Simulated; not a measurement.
**AcCl2 (CdCl2 type): from the first guess to the electronic structure**

Task: find the zero-pressure cell of AcCl2 (CdCl2 type) and describe its electrons. The start comes from a prototype table, not from a measured structure.

Computed with an electronic-structure code (DFT PBEsol, scalar-relativistic, plane waves, PAW, unless a step's input says otherwise).

4 further runs of the same task are left out: 4 that didn't finish.

## (1) The system as given

Symmetry: R-3m, No. 166, trigonal system. Conventional cell: a = 4.643 Å, b = 4.643 Å, c = 21.058 Å, α = 90.00°, β = 90.00°, γ = 120.00°. Ac (site symmetry -3m) is surrounded by 6 Cl at 3.18 Å. Cl (site symmetry 3m) is surrounded by 3 Ac at 3.18 Å.

Coordinates:

```
CELL_PARAMETERS angstrom
2.32172 1.34044 7.01943
-2.32172 1.34044 7.01943
0.00000 -2.68089 7.01943
ATOMIC_POSITIONS crystal
Ac 0.00000 0.00000 0.00000
Cl 0.25200 0.25200 0.25200
Cl 0.74800 0.74800 0.74800
```

## (2) At the starting volume (PBEsol, 6×6×6 mesh)

Input file input.yaml:

```yaml
crystal:
  lattice:
    - [2.3217186124, 1.3404448659, 7.0194297787]
    - [-2.3217186124, 1.3404448659, 7.0194297787]
    - [0.0, -2.6808897317, 7.0194297787]
  atoms:
    - { symbol: Ac, position: [0.0, 0.0, 0.0] }
    - { symbol: Cl, position: [0.252, 0.252, 0.252] }
    - { symbol: Cl, position: [0.748, 0.748, 0.748] }
basis:
  ecutwfc: 600
  ecutrho_ratio: 5
kpoints:
  mp_grid: { grid: [6, 6, 6] }
hamiltonian:
  xc: pbesol
scf:
  occupations: { method: gaussian, width: 0.05 }
output:
  forces: true
  stress: true
  eigenvalues: true
```

Started as:

```bash
$ dft run input.yaml --threads 4 --pin off --max-ram 4096MiB --backend cpu --events-out ev --progress --plain --runs-dir out
```

The log of the run, shortened:

```text
Warning: RAYON_NUM_THREADS=4 ignored (pool sized by the plan → 4); use --threads N
[...]
Pseudopotentials: kind: paw
Pseudopotential: Ac, paw, valence charge 21, recommended cutoff 590 eV (normal), Ac.paw
Pseudopotential: Cl, paw, valence charge 7, recommended cutoff 420 eV (normal), Cl.paw
Functional definition: PBEsol
[...]
Crystal: 3 atoms, lattice volume = 131.073 Å³
Basis set: ecut = 600 eV, 4367 PW (Γ), FFT grids on a1−a3, a2−a3, a3, exchange–correlation on 90×90×144 points (8 copies of the dense FFT grid, shifted against one another)
Bands: 22, of which v1, the nominal top of the filled ones, is band 18 counted from 1 (17 counted from 0)
Symmetry: 12 space group operations
[...]
SCF iter  11: F=-17985.176951 eV  HF=-17985.176951 eV  |F-HF|=2.71e-9  |Δ(HF+E_count)|=   1.38e-7  Δρ=3.87e-6  dr2=2.31e-8  ethr=2.86e-10  ⟨swp⟩=13.3  Hψ=5137  notcnv=0
[...]
SCF converged after 11 iterations
Free energy (F): -17985.176951 eV
[...]
E sigma→0 (E₀):  -17985.173696 eV
Entropy (-TS):   -0.006510 eV (-2.170 meV/atom)
Fermi energy:    6.092033 eV
[...]
--- Forces (eV/Å), atoms counted from 1 ---
  atom   1  Ac    -0.00000000     0.00000000     0.00000000
  atom   2  Cl     0.00000000     0.00000000     0.72312342
  atom   3  Cl     0.00000000    -0.00000000    -0.72312342
[...]
--- Stress (GPa, compression-positive) ---
       -6.499253       0.000000       0.000000
        0.000000      -6.499253       0.000000
        0.000000       0.000000      -3.397207
  P = ⅓ Tr σ = -5.4652 GPa (-54.652 kbar)
--- Band table (eV; the first three rows and the last of 32) ---
[... band rows left out ...]
[...]
```

Run time: 4.2 s. Hardware: 4 threads of an Arm CPU, shared host; peak memory 0.77 GiB.

Result: volume 43.691 Å³/atom, pressure -5.47 GPa, no gap.

## (3) Shape and atoms relaxed at this volume (PBEsol, 6×6×6 mesh)

Changes to input.yaml since step 2:

```diff
@@ -22 +22,5 @@
   eigenvalues: true
+relax:
+  f_tol: 0.04
+  max_steps: 40
+  cell: { stress_tol: 0.4, fix: [volume] }
```

Started as:

```bash
$ dft run input.yaml --threads 4 --pin off --max-ram 4096MiB --backend cpu --events-out ev --progress --plain --runs-dir out
```

The log of the run:

```text
Warning: RAYON_NUM_THREADS=4 ignored (pool sized by the plan → 4); use --threads N
basis.fft_grid_basis auto: the FFT boxes are laid along the combinations [[1, 0, -1], [0, 1, -1], [0, 0, 1]] of the cell's own vectors, 4.643, 4.643 and 7.514 Å long. The dense box has 45×45×72 points. Along the cell's own vectors, as sized, it would have 72×72×72, 2.56 times as many. Of the 12 symmetry operations that the crystal satisfies within crystal.symmetry.tolerance (time reversal apart; of a slab, those that keep its plane) the dense box along the cell's own vectors carries 12, and the one as laid loses 8 of those. basis.fft_grid_basis: typed keeps the cell's own vectors: state it where this run's energies or levels are differenced outside the engine with another run's, or held beside a run that keeps those vectors.
Engine: dft, aarch64-unknown-linux-gnu
[... 4 set-up lines as earlier in the session ...]
  exchange = pbesol_x
  correlation = pbesol_c
Crystal: 3 atoms, lattice volume = 131.073 Å³
Basis set: ecut = 600 eV, 4367 PW (Γ), FFT grids on a1−a3, a2−a3, a3, exchange–correlation on 90×90×144 points (8 copies of the dense FFT grid, shifted against one another)
Bands: 22, of which v1, the nominal top of the filled ones, is band 18 counted from 1 (17 counted from 0)
[... 1 set-up line as earlier in the session ...]
Space group: R-3m (ITA 166), of the structure as read, at distance tolerance 5.1e-5 Å
k-points: 32 of 216
Non-local potential: Ac, projectors of the file, l = 0: 3, l = 1: 3, l = 2: 3, l = 3: 3
Non-local potential: Cl, projectors of the file, l = 0: 2, l = 1: 2, l = 2: 2
PAW form: soft (Blöchl's): semilocal exchange-correlation on the pseudo side does not see the compensation charge
PAW frozen core: Ac, regenerated for the run's functional, and the local potential with it (the file was generated under x = pbe(κ = 0.804, μ = 0.2195149727645171), c = pbe(β = 0.06672455060314922))
PAW frozen core: Cl, regenerated for the run's functional, and the local potential with it (the file was generated under x = pbe(κ = 0.804, μ = 0.2195149727645171), c = pbe(β = 0.06672455060314922))
PAW one-centre angular grid: Ac, 590 points (default); XC on 64 Gauss nodes
PAW one-centre angular grid: Cl, 110 points (default); XC on 64 Gauss nodes
Initial density: superposition of atomic densities (chi_scale 0.1, normalization cell, long waves kept (reshape's long-wave potential 0.13 eV rms))
Initial wavefunctions: pseudopotential atomic-orbital guess
Functional: x = pbesol(κ = 0.804, μ = 0.12345679012345678), c = pbesol(β = 0.046)
SCF iter   1: F=—  HF=-17989.799154 eV  |F-HF|=—  |Δ(HF+E_count)|=         —  Δρ=7.34e-2  dr2=2.19e1  ethr=3.10e-3  ⟨swp⟩=13.4  Hψ=5707  notcnv=0
preconditioner: auto → LDOS  [metal: Δε(μ)=0.006 eV  Ē_g=6.152 eV  σ=0.050 eV  W_gap=0.06  n_scr=28 (ndim 8)  ℏωp=13.4 eV  f_vac=0.185  D(μ)=12.16/eV (n_scr^D=134)  β→1.0]
SCF iter   2: F=—  HF=-17986.582418 eV  |F-HF|=—  |Δ(HF+E_count)|=    3.22e0  Δρ=5.34e-2  dr2=5.32e0  ethr=3.10e-3  ⟨swp⟩=4.1  Hψ=1933  notcnv=0  defer=2
SCF iter   3: F=—  HF=-17985.535321 eV  |F-HF|=—  |Δ(HF+E_count)|=    1.05e0  Δρ=2.73e-2  dr2=2.39e0  ethr=3.10e-3  ⟨swp⟩=4.9  Hψ=1976  notcnv=0  defer=2
SCF iter   4: F=—  HF=-17985.533785 eV  |F-HF|=—  |Δ(HF+E_count)|=   1.54e-3  Δρ=2.04e-2  dr2=1.47e0  ethr=3.10e-3  ⟨swp⟩=4.6  Hψ=1487  notcnv=0  defer=4
SCF iter   5: F=—  HF=-17985.320945 eV  |F-HF|=—  |Δ(HF+E_count)|=   2.13e-1  Δρ=1.19e-2  dr2=4.49e-1  ethr=3.10e-3  ⟨swp⟩=5.1  Hψ=1571  notcnv=0  defer=5
SCF iter   6: F=—  HF=-17985.186882 eV  |F-HF|=—  |Δ(HF+E_count)|=   1.34e-1  Δρ=3.55e-3  dr2=4.35e-2  ethr=1.28e-3  ⟨swp⟩=5.4  Hψ=1618  notcnv=0  defer=6
SCF iter   7: F=—  HF=-17985.176529 eV  |F-HF|=—  |Δ(HF+E_count)|=   1.04e-2  Δρ=6.95e-4  dr2=9.84e-4  ethr=1.24e-4  ⟨swp⟩=5.4  Hψ=1602  notcnv=0  defer=8
SCF iter   8: F=—  HF=-17985.177029 eV  |F-HF|=—  |Δ(HF+E_count)|=   5.00e-4  Δρ=3.97e-4  dr2=6.43e-4  ethr=2.81e-6  ⟨swp⟩=2.6  Hψ=1472  notcnv=0  defer=4
SCF iter   9: F=—  HF=-17985.176891 eV  |F-HF|=—  |Δ(HF+E_count)|=   1.38e-4  Δρ=9.57e-5  dr2=2.96e-5  ethr=1.84e-6  ⟨swp⟩=2.0  Hψ=1022  notcnv=0  defer=3
SCF iter  10: F=—  HF=-17985.176951 eV  |F-HF|=—  |Δ(HF+E_count)|=   6.02e-5  Δρ=1.54e-5  dr2=3.91e-7  ethr=8.46e-8  ⟨swp⟩=2.3  Hψ=1103  notcnv=0  defer=3
SCF iter  11: F=-17985.176951 eV  HF=-17985.176951 eV  |F-HF|=2.71e-9  |Δ(HF+E_count)|=   1.38e-7  Δρ=3.87e-6  dr2=2.31e-8  ethr=2.86e-10  ⟨swp⟩=13.3  Hψ=5137  notcnv=0
SCF 1 converged in 11 iterations: F = -17985.176951 eV  dr2 = 2.31e-8
relax step   1: F+E_penalty+E_count = -17985.17695137 eV  Δ(F+E_penalty+E_count) = +0.000e0 eV  max|allowed force component| = 7.231e-1 eV/Å  Δτ_max = 0.0000 Å  P = -5.465 GPa  Ω = 131.073 Å³  fix = [volume]  reactions: volume -5.465 GPa  (11 SCF iters, dr2 threshold 1.00e-7 eV, accepted)
[... from here on, the SCF cycles and remarks between the steps are left out ...]
relax step   2: F+E_penalty+E_count = -17985.45648275 eV  Δ(F+E_penalty+E_count) = -2.795e-1 eV  max|allowed force component| = 2.102e-1 eV/Å  Δτ_max = 0.1955 Å  P = -3.372 GPa  Ω = 131.073 Å³  energy of the carried Pulay correction = +9.260e-19 eV  fix = [volume]  reactions: volume -3.372 GPa  (8 SCF iters, dr2 threshold 3.00e-7 eV, accepted)
relax step   3: F+E_penalty+E_count = -17985.59317917 eV  Δ(F+E_penalty+E_count) = -1.367e-1 eV  max|allowed force component| = 1.556e-1 eV/Å  Δτ_max = 0.0993 Å  P = -1.655 GPa  Ω = 131.073 Å³  energy of the carried Pulay correction = -1.158e-18 eV  fix = [volume]  reactions: volume -1.655 GPa  (8 SCF iters, dr2 threshold 3.00e-7 eV, accepted)
relax step   4: F+E_penalty+E_count = -17985.70638963 eV  Δ(F+E_penalty+E_count) = -1.132e-1 eV  max|allowed force component| = 8.179e-2 eV/Å  Δτ_max = 0.0125 Å  P = -1.563 GPa  Ω = 131.073 Å³  energy of the carried Pulay correction = -9.260e-19 eV  fix = [volume]  reactions: volume -1.563 GPa  (8 SCF iters, dr2 threshold 3.00e-7 eV, accepted)
relax step   5: F+E_penalty+E_count = -17985.79302734 eV  Δ(F+E_penalty+E_count) = -8.664e-2 eV  max|allowed force component| = 5.873e-2 eV/Å  Δτ_max = 0.0135 Å  P = -1.581 GPa  Ω = 131.073 Å³  energy of the carried Pulay correction = -9.260e-19 eV  fix = [volume]  reactions: volume -1.581 GPa  (8 SCF iters, dr2 threshold 3.00e-7 eV, accepted)
relax step   6: F+E_penalty+E_count = -17985.84864026 eV  Δ(F+E_penalty+E_count) = -5.561e-2 eV  max|allowed force component| = 4.091e-2 eV/Å  Δτ_max = 0.0229 Å  P = -1.041 GPa  Ω = 131.073 Å³  energy of the carried Pulay correction = -9.260e-19 eV  fix = [volume]  reactions: volume -1.041 GPa  (7 SCF iters, dr2 threshold 3.00e-7 eV, accepted)
relax step   7: F+E_penalty+E_count = -17985.86461141 eV  Δ(F+E_penalty+E_count) = -1.597e-2 eV  max|allowed force component| = 6.658e-3 eV/Å  Δτ_max = 0.0281 Å  P = -0.512 GPa  Ω = 131.073 Å³  energy of the carried Pulay correction = -2.315e-19 eV  fix = [volume]  reactions: volume -0.512 GPa  (8 SCF iters, dr2 threshold 3.00e-7 eV, accepted)
relax step   8: F+E_penalty+E_count = -17985.88171270 eV  Δ(F+E_penalty+E_count) = -1.710e-2 eV  max|allowed force component| = 6.566e-3 eV/Å  Δτ_max = 0.0000 Å  P = -0.289 GPa  Ω = 131.073 Å³  fix = [volume]  reactions: volume -0.289 GPa  stress off target by 3.00e-1 GPa on what of the cell is left free  SCF on the basis re-selected at this cell (its energy is not comparable with the rows above)  (8 SCF iters)
basis re-selected at this cell: Δ(F+E_penalty+E_count) = -1.710e-2 eV, ΔP = +0.222 GPa vs the last step (what re-selecting the basis moved, of the pressure what is left beyond the Pulay correction that the steps carried, after the strain that the cell walked since its last selection, with what the two solves' SCF thresholds leave and, on support functions, any second-order correction that the steps lacked; it is no measure of the basis error at this ecutwfc). The dense FFT grid was sized anew with the basis: this SCF ran on 40×40×90 points, the steps before it on 45×45×72, so part of this shift can come from that change (see relax.cell in the input reference). This SCF's stress stands 3.00e-1 GPa from its target on what of the cell is left free (relax.cell.stress_tol is 4.00e-1 GPa) and its largest allowed force component is 6.57e-3 eV/Å (relax.f_tol is 4.00e-2 eV/Å): within both
SCF converged after 8 iterations
Free energy (F): -17985.881713 eV
Harris-Foulkes:  -17985.881713 eV  (|F-HF|=1.53e-10)
Internal energy: -17985.874266 eV  (E = F + TS)
E sigma→0 (E₀):  -17985.877989 eV
Entropy (-TS):   -0.007447 eV (-2.482 meV/atom)
Fermi energy:    5.326156 eV
--- Per-component energies (eV) ---
  E_band       = -866.452902
  E_kinetic    = 720.035380
  E_local      = -6945.257113  (includes V_loc(G=0)·N_el)
  E_nonlocal   = 691.821210
  E_hartree    = 2782.956862
  E_xc         = -825.911366
  E_vxc        = -466.865161  (∫ρ·V_xc dr)
  E_paw        = -12762.829384  (= ΣΔE_a)
  E_vpaw       = -432.102877  (= ΣTr[D̂ρ^β])
  E_aug_tail   = 0.000670  (compensation charges beyond the density's cutoff)
  E_ewald      = -1647.085196
  E_core_change = 0.394673  (= ΣΔE_core)
  E_smearing   = -0.007447  (= −TS)
  E_closure    = 0.000000  (closes the sum)
  Σ components = -17985.881713   (vs F -17985.881713, Δ=0.00e0)
--- Forces (eV/Å), atoms counted from 1 ---
  atom   1  Ac     0.00000000     0.00000000     0.00000000
  atom   2  Cl    -0.00000000    -0.00000000    -0.00656569
  atom   3  Cl     0.00000000     0.00000000     0.00656569
  max |Σ_I F_I| component: 8.67e-19 eV/Å
--- Stress (GPa, compression-positive) ---
       -0.439180       0.000000      -0.000000
        0.000000      -0.439180       0.000000
       -0.000000       0.000000       0.010212
  P = ⅓ Tr σ = -0.2894 GPa (-2.894 kbar)
--- Band table (eV; the first three rows and the last of 32) ---
  k-point 0: bands = ["-69.9113", "-69.9113", "-69.9084", "-69.8956", "-69.8956", "-30.8339", "-12.6433", "-11.7768", "-10.2670", "-10.2670", "-9.4443", "-0.9394", "-0.0992", "-0.0992", "0.1799", "0.5062", "0.5062", "5.5633", "6.6093", "6.7524", "6.7524", "7.5269"]
  k-point 1: bands = ["-69.9113", "-69.9113", "-69.9084", "-69.8956", "-69.8955", "-30.8206", "-12.5037", "-12.0188", "-10.3302", "-10.1760", "-9.6277", "-0.6957", "-0.3776", "-0.0803", "0.1343", "0.4716", "0.4729", "5.7232", "6.0926", "7.0736", "7.1658", "8.0546"]
  k-point 2: bands = ["-69.9113", "-69.9113", "-69.9083", "-69.8956", "-69.8954", "-30.7938", "-12.5119", "-12.0259", "-10.4522", "-10.3748", "-9.7793", "-0.7719", "-0.5145", "-0.1329", "0.2210", "0.3847", "0.4853", "5.0553", "6.9443", "7.9649", "8.0815", "8.8656"]
  k-point 31: bands = ["-69.9113", "-69.9113", "-69.9084", "-69.8956", "-69.8956", "-30.8339", "-12.6437", "-11.7760", "-10.2670", "-10.2670", "-9.4449", "-0.9171", "-0.0988", "-0.0988", "0.1407", "0.5057", "0.5057", "5.7041", "6.6893", "6.7537", "6.7537", "7.5262"]
--- Relaxed structure (7 steps of the walk, 7 accepted, 1 SCFs on fresh bases) ---
  F+E_penalty+E_count = -17985.88171270 eV   max|allowed force component| = 6.566e-3 eV/Å   (the final SCF, on the basis selected at the relaxed cell)
  cell:  # Å, volume = 131.0725 Å³
    - [2.043325304603389, 1.1797144146762588, 9.062457294574957]
    - [-2.043325304603389, 1.1797144146762588, 9.062457294574957]
    - [-1.3986539571692622e-33, -2.359428829287965, 9.06245729458336]
  atoms:
    - { symbol: Ac, position: [-1.318035628271986e-18, -1.3180356282719862e-18, -1.3180356282989221e-18] }
    - { symbol: Cl, position: [0.2671890499739401, 0.2671890499739401, 0.2671890499739401] }
    - { symbol: Cl, position: [0.73281095002606, 0.73281095002606, 0.7328109500260598] }
```

It took 31 s on 4 threads of an Arm CPU, shared host; peak memory 0.81 GiB.

How the relaxation went:

| step | energy from step 1 (meV/atom) | largest force component (eV/Å) | pressure (GPa) | volume (Å³/atom) |
| --- | --- | --- | --- | --- |
| 1 | 0.0 | 0.723 | -5.47 | 43.691 |
| 2 | -93.2 | 0.210 | -3.37 | 43.691 |
| 3 | -138.7 | 0.156 | -1.66 | 43.691 |
| 4 | -176.5 | 0.082 | -1.56 | 43.691 |
| 5 | -205.4 | 0.059 | -1.58 | 43.691 |
| 6 | -223.9 | 0.041 | -1.04 | 43.691 |
| 7 | -229.2 | 0.007 | -0.51 | 43.691 |
| 8 | -234.9 | 0.007 | -0.29 | 43.691 |

Step 1 is the start. Step 8 repeats the geometry before it on a plane-wave basis chosen anew for the final cell, which shifts the energy by -5.7 meV/atom. The run keeps the 12 symmetry operations that it found, so it can't reach a distortion that breaks them.

This gives: volume 43.691 Å³/atom, pressure -0.29 GPa, metallic.

## (4) Volume 43.516 Å³/atom, shape and atoms relaxed (PBEsol, 6×6×6 mesh)

Input file input.yaml:

```yaml
crystal:
  lattice:
    - [2.0405972302, 1.1781393602, 9.0503578712]
    - [-2.0405972302, 1.1781393602, 9.0503578712]
    - [0.0, -2.3562787203, 9.0503578713]
  atoms:
    - { symbol: Ac, position: [0.0, 0.0, 0.0] }
    - { symbol: Cl, position: [0.26718905, 0.26718905, 0.26718905] }
    - { symbol: Cl, position: [0.73281095, 0.73281095, 0.73281095] }
basis:
  ecutwfc: 600
  ecutrho_ratio: 5
kpoints:
  mp_grid: { grid: [6, 6, 6] }
hamiltonian:
  xc: pbesol
scf:
  occupations: { method: gaussian, width: 0.05 }
output:
  forces: true
  stress: true
  eigenvalues: true
relax:
  f_tol: 0.01
  max_steps: 40
  cell: { stress_tol: 0.1, fix: [volume] }
```

Started as:

```bash
$ dft run input.yaml --threads 4 --pin off --max-ram 4096MiB --backend cpu --events-out ev --progress --plain --runs-dir out
```

The log of the run, shortened:

```text
Warning: RAYON_NUM_THREADS=4 ignored (pool sized by the plan → 4); use --threads N
[...]
[... 4 set-up lines as earlier in the session ...]
[...]
Crystal: 3 atoms, lattice volume = 130.548 Å³
[...]
  cell:  # Å, volume = 130.5482 Å³
    - [2.0214165387188165, 1.1670653829211264, 9.22292567589013]
    - [-2.0214165387188165, 1.1670653829211264, 9.22292567589013]
    - [1.299106380083797e-33, -2.3341307653998826, 9.222925675946108]
  atoms:
    - { symbol: Ac, position: [2.129717472195331e-20, 2.1297174721953344e-20, 2.1297174724091316e-20] }
    - { symbol: Cl, position: [0.2674337329384369, 0.2674337329384369, 0.267433732938437] }
    - { symbol: Cl, position: [0.7325662670615631, 0.7325662670615631, 0.7325662670615631] }
```

It took 18 s on 4 threads of an Arm CPU, shared host; peak memory 0.79 GiB.

Relaxation path:

| step | energy from step 1 (meV/atom) | largest force component (eV/Å) | pressure (GPa) | volume (Å³/atom) |
| --- | --- | --- | --- | --- |
| 1 | 0.0 | 0.036 | -0.16 | 43.516 |
| 2 | -0.7 | 0.029 | -0.28 | 43.516 |
| 3 | -1.0 | 0.027 | -0.17 | 43.516 |
| 4 | -1.1 | 0.000 | -0.03 | 43.516 |
| 5 | -1.1 | 0.000 | -0.03 | 43.516 |

Step 1 is the start. Step 5 repeats the geometry before it on a plane-wave basis chosen anew for the final cell, which leaves the energy as it was. The run keeps the 12 symmetry operations that it found, so it can't reach a distortion that breaks them.

Read off: volume 43.516 Å³/atom, pressure -0.03 GPa, a metal on this mesh.

## (5) The same volume on a finer mesh, shape and atoms relaxed

Input file input.yaml:

```yaml
crystal:
  lattice:
    - [2.0214165387, 1.1670653829, 9.2229256759]
    - [-2.0214165387, 1.1670653829, 9.2229256759]
    - [0.0, -2.3341307654, 9.2229256759]
  atoms:
    - { symbol: Ac, position: [0.0, 0.0, 0.0] }
    - { symbol: Cl, position: [0.2674337329, 0.2674337329, 0.2674337329] }
    - { symbol: Cl, position: [0.7325662671, 0.7325662671, 0.7325662671] }
basis:
  ecutwfc: 600
  ecutrho_ratio: 5
kpoints:
  mp_grid: { grid: [10, 10, 10] }
hamiltonian:
  xc: pbesol
scf:
  occupations: { method: gaussian, width: 0.05 }
output:
  forces: true
  stress: true
  eigenvalues: true
relax:
  f_tol: 0.01
  max_steps: 40
  cell: { stress_tol: 0.1, fix: [volume] }
```

Started as:

```bash
$ dft run input.yaml --threads 4 --pin off --max-ram 4096MiB --backend cpu --events-out ev --progress --plain --runs-dir out
```

The log of the run, shortened:

```text
Warning: RAYON_NUM_THREADS=4 ignored (pool sized by the plan → 4); use --threads N
[...]
[... 4 set-up lines as earlier in the session ...]
[...]
Crystal: 3 atoms, lattice volume = 130.548 Å³
[...]
  cell:  # Å, volume = 130.5482 Å³
    - [2.0214165387033427, 1.1670653828314033, 9.222925675891563]
    - [-2.0214165387033427, 1.1670653828314033, 9.222925675891563]
    - [0.0, -2.3341307654628065, 9.222925675916871]
  atoms:
    - { symbol: Ac, position: [0.0, 0.0, 0.0] }
    - { symbol: Cl, position: [0.2674337329, 0.2674337329, 0.2674337329] }
    - { symbol: Cl, position: [0.7325662671000001, 0.7325662671000001, 0.7325662671000001] }
```

Wall time 29 s (4 threads of an Arm CPU, shared host); peak memory 1 GiB.

How the relaxation went:

| step | energy from step 1 (meV/atom) | largest force component (eV/Å) | pressure (GPa) | volume (Å³/atom) |
| --- | --- | --- | --- | --- |
| 1 | 0.0 | 0.006 | -0.04 | 43.516 |
| 2 | 0.0 | 0.006 | -0.04 | 43.516 |

Step 1 is the start. Step 2 repeats the geometry before it on a plane-wave basis chosen anew for the final cell, which leaves the energy as it was. The run keeps the 12 symmetry operations that it found, so it can't reach a distortion that breaks them.

This gives: volume 43.516 Å³/atom, pressure -0.04 GPa, no gap.

## (6) Next volume: 43.342 Å³/atom, shape and atoms relaxed

Changes to input.yaml since step 5:

```diff
@@ -2,5 +2,5 @@
   lattice:
-    - [2.0214165387, 1.1670653829, 9.2229256759]
-    - [-2.0214165387, 1.1670653829, 9.2229256759]
-    - [0.0, -2.3341307654, 9.2229256759]
+    - [2.018717715, 1.1655072162, 9.2106120088]
+    - [-2.018717715, 1.1655072162, 9.2106120088]
+    - [0.0, -2.3310144323, 9.2106120088]
   atoms:
```

Started as:

```bash
$ dft run input.yaml --threads 4 --pin off --max-ram 4096MiB --backend cpu --events-out ev --progress --plain --runs-dir out
```

The log of the run, shortened:

```text
Warning: RAYON_NUM_THREADS=4 ignored (pool sized by the plan → 4); use --threads N
[...]
[... 4 set-up lines as earlier in the session ...]
[...]
Crystal: 3 atoms, lattice volume = 130.026 Å³
[...]
  cell:  # Å, volume = 130.0260 Å³
    - [2.0180609763636497, 1.1651280479613089, 9.216607812739142]
    - [-2.0180609763636497, 1.1651280479613089, 9.216607812739142]
    - [6.786787590489918e-33, -2.330256095872586, 9.216607812745467]
  atoms:
    - { symbol: Ac, position: [-7.522464543345573e-32, -7.518232663654624e-32, 1.5040870094851432e-31] }
    - { symbol: Cl, position: [0.26720426534111297, 0.26720426534111297, 0.2672042653411129] }
    - { symbol: Cl, position: [0.7327957346588868, 0.7327957346588868, 0.7327957346588868] }
```

It took 46 s on 4 threads of an Arm CPU, shared host; peak memory 1 GiB.

How the relaxation went:

| step | energy from step 1 (meV/atom) | largest force component (eV/Å) | pressure (GPa) | volume (Å³/atom) |
| --- | --- | --- | --- | --- |
| 1 | 0.0 | 0.035 | 0.09 | 43.342 |
| 2 | -0.1 | 0.021 | -0.10 | 43.342 |
| 3 | -0.1 | 0.001 | -0.03 | 43.342 |
| 4 | -0.1 | 0.001 | -0.03 | 43.342 |

Step 1 is the start. Step 4 repeats the geometry before it on a plane-wave basis chosen anew for the final cell, which leaves the energy as it was. The run keeps the 12 symmetry operations that it found, so it can't reach a distortion that breaks them.

Read off: volume 43.342 Å³/atom, pressure -0.03 GPa, no gap.

[end of part 1 of 2]
